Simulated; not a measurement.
# MoI4: a closer look at a trial structure

Program: an electronic-structure code. Level of theory: DFT PBE, scalar-relativistic, plane waves, PAW. These are calculated values, not measurements.

## 1. Starting point

The structure is cubic, space group Im-3m (No. 229). The conventional cell has a = 7.145 Å, b = 7.145 Å, c = 7.145 Å, α = 90.00°, β = 90.00°, γ = 90.00°. Around Mo (site symmetry m-3m) lie 8 I at 3.09 Å. I (site symmetry -3m) has 2 Mo at 3.09 Å as nearest neighbours.

Structure file:

```
CELL_PARAMETERS angstrom
-3.57265 3.57265 3.57265
3.57265 -3.57265 3.57265
3.57265 3.57265 -3.57265
ATOMIC_POSITIONS crystal
Mo 0.00000 0.00000 0.00000
I 0.50000 0.50000 0.50000
I 0.50000 0.00000 0.00000
I 0.00000 0.00000 0.50000
I 0.00000 0.50000 0.00000
```

The cell was relaxed beforehand at this level, from an invented guess; it needn't be the stable form of this composition. At a tolerance of 0.05 Å it has space group Im-3m (No. 229); it has 36.48 Å³/atom, an uncorrected energy of +0.47 eV/atom over the elements.

## 2. Electronic structure at the relaxed geometry

File input.yaml:

```yaml
crystal:
  lattice:
    - [-3.5726535753, 3.5726535753, 3.5726535753]
    - [3.5726535753, -3.5726535753, 3.5726535753]
    - [3.5726535753, 3.5726535753, -3.5726535753]
  atoms:
    - { symbol: Mo, position: [0.0, 0.0, 0.0], spin: 3.26 }
    - { symbol: I, position: [0.5, 0.5, 0.5] }
    - { symbol: I, position: [0.5, 0.0, 0.0] }
    - { symbol: I, position: [0.0, 0.0, 0.5] }
    - { symbol: I, position: [0.0, 0.5, 0.0] }
basis:
  ecutwfc: 420
kpoints:
  mp_grid: { grid: [8, 8, 8] }
  band_path:
    path:
      - [[0.0, 0.0, 0.0], [0.5, -0.5, 0.5], [0.0, 0.0, 0.5], [0.0, 0.0, 0.0], [0.25, 0.25, 0.25], [0.5, -0.5, 0.5]]
      - [[0.25, 0.25, 0.25], [0.0, 0.0, 0.5]]
    npoints: 14
hamiltonian:
  xc: pbe
scf:
  occupations: { method: gaussian, width: 0.1 }
  n_extra_bands: 12
output:
  forces: true
  stress: true
  eigenvalues: true
  populations: true
  dos: { projected: true, de: 0.02, nscf_kmesh: { grid: [10, 10, 10] } }
  bader: true
  write_density: true
  write_potential: true
  elf: true
  volumetric_format: npy
magnetization:
  spin_polarized: true
checkpoint:
  read: start.run
  write: ck
  compress: false
  write_wavefunctions: false
  write_every: 100000
```

Launch:

```sh
> dft run input.yaml --threads 1 --pin off --max-ram 2048MiB --backend cpu --events-out ev --progress --plain --runs-dir out
```

Q: Estimate wall time and peak memory on 1 thread of Arm Neoverse V1, shared host.

About 2.3 min, with a peak of 0.95 GiB.
